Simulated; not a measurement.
# BHLYP/6-311+G(d,p) run of C2H5B (SMILES BC=C)

Aim: the electronic atomisation energy of C2H5B at BHLYP/6-311+G**, from 4 runs. 

Program for the calculation: unnamed code.

50 further runs of the same task are left out: 50 set aside as unsound or not needed.

**1. The system as given**

C2H5B: 8 atoms, total charge 0, spin state singlet. As SMILES, `BC=C`. The coordinates come from a PBE0-D4/def2-TZVP relaxation.

Bond lengths: B1–C2 1.534 Å, C2–C3 1.339 Å, B1–H4 1.199 Å, B1–H5 1.197 Å, C2–H6 1.089 Å, C3–H7 1.086 Å, C3–H8 1.087 Å. Angles: B1–C2–C3 120.5°, B1–C2–H6 121.7°, C3–C2–H6 117.7°, C2–B1–H4 118.7°, C2–B1–H5 122.0°, C2–C3–H7 120.6°, C2–C3–H8 123.0°, H4–B1–H5 119.3°, H7–C3–H8 116.4°.

**2. The energy at BHLYP/6-311+G(d,p)**

The input, job.yaml:

```yaml
basis:
  gaussian:
    orbitals: 6-311+G_st__st_.json
crystal:
  periodic: [false, false, false]
  atoms:
    - {symbol: B, position_ang: [-0.619200, 0.876300, -0.693900]}
    - {symbol: C, position_ang: [0.322000, 0.273500, 0.357500]}
    - {symbol: C, position_ang: [0.459500, -1.054300, 0.465500]}
    - {symbol: H, position_ang: [-1.226400, 0.135900, -1.414800]}
    - {symbol: H, position_ang: [-0.762800, 2.058300, -0.813400]}
    - {symbol: H, position_ang: [0.897400, 0.899500, 1.037300]}
    - {symbol: H, position_ang: [-0.092700, -1.722500, -0.189400]}
    - {symbol: H, position_ang: [1.114300, -1.523800, 1.195500]}
hamiltonian:
  xc: {name: BHLYP}
accuracy: high
output:
  orbitals: {seedname: orbitals}
```

The basis set 6-311+G** is read from a file made from the Basis Set Exchange's data (not shown).

On the command line:

```console
$ dft run job.yaml --threads 1 --pin off --max-ram 3480MiB --events-out events.jsonl --progress --plain --runs-dir runs
```

The log of the run:

```text
Warning: RAYON_NUM_THREADS=1 ignored (pool sized by the plan → 1); use --threads N
Functional definition: BHLYP
  name "BHLYP"
  parameter a = 0.5
  exchange = (1 - a)*b88_x + a*exact_x
  correlation = lyp_c
1914 factors; integrals over basis functions are off by at most 3.6e-9 eV
mean field evaluation 1: about -2825.5051 eV, gradient 4.0e1 eV
mean field evaluation 2: about -2826.8181 eV, gradient 3.3e1 eV
mean field evaluation 4: about -2829.5819 eV, gradient 1.4e0 eV
mean field evaluation 8: about -2829.5850 eV, gradient 1.0e-2 eV
mean field evaluation 16: about -2829.5850 eV, gradient 2.9e-7 eV
mean field -2829.58499628 eV, -103.9853306518 hartree, gradient 5.9e-8 eV, S^2 0.000000; 0 other end points of the search recorded, 0 dependent functions left out
reference -2829.58502689 eV, -103.9853317767 hartree; 11, 11 occupied and 85, 85 virtual orbitals, 1914 factors
Total energy: -2829.58502689 eV, -103.9853317767 hartree
```

It took 6.3 s on 1 thread of Arm Neoverse V1, shared host; peak memory 0.25 GiB.

**3. The B atom, same level**

The input, in.yaml:

```yaml
crystal:
  periodic: [false, false, false]
  atoms:
    - symbol: B
      position_ang: [0.000000, 0.000000, 0.000000]
basis:
  gaussian: {orbitals: 6-311+G_st__st_.json}
magnetization: {spin_polarized: true, initial_magnetization: 1}
hamiltonian: {xc: {name: BHLYP}}
accuracy: high
```

The basis set 6-311+G** is read from a file made from the Basis Set Exchange's data (not shown).

Run the same way, it converges to -24.65228 Eh (log not shown).

**4. The C atom**

The input, job.yaml:

```yaml
crystal:
  periodic: [false, false, false]
  atoms:
    - {symbol: C, position_ang: [0.000000, 0.000000, 0.000000]}
basis:
  gaussian: {orbitals: 6-311+G_st__st_.json}
magnetization: {spin_polarized: true, initial_magnetization: 2}
hamiltonian: {xc: {name: BHLYP}}
accuracy: high
```

The basis set 6-311+G** is read from a file made from the Basis Set Exchange's data (not shown).

Run the same way, it converges to -37.84538 Eh (log not shown).

**5. The H atom**

The input, in.yaml:

```yaml
crystal:
  periodic: [false, false, false]
  atoms:
    - {symbol: H, position_ang: [0.000000, 0.000000, 0.000000]}
basis:
  gaussian:
    orbitals: 6-311+G_st__st_.json
magnetization:
  spin_polarized: true
  initial_magnetization: 1
hamiltonian:
  xc: {name: BHLYP}
accuracy: high
```

The basis set 6-311+G** is read from a file made from the Basis Set Exchange's data (not shown).

Run the same way, it converges to -0.49855 Eh (log not shown).

**6. Outcome**

At BHLYP/6-311+G**:

| quantity | value |
| --- | --- |
| molecule: total energy | -103.98533 Eh |
| molecule: HOMO energy | -9.35 eV |
| molecule: LUMO energy | -1.04 eV |
| molecule: HOMO–LUMO gap | 8.31 eV |
| B atom: total energy | -24.65228 Eh |
| B atom: ⟨S²⟩ | 0.754 |
| C atom: total energy | -37.84538 Eh |
| C atom: ⟨S²⟩ | 2.004 |
| H atom: total energy | -0.49855 Eh |
| H atom: ⟨S²⟩ | 0.750 |
| electronic atomisation energy | 31.281 eV |

Taking the molecule apart into free atoms costs 31.28 eV (3018 kJ/mol), before zero-point energy and without spin-orbit coupling.
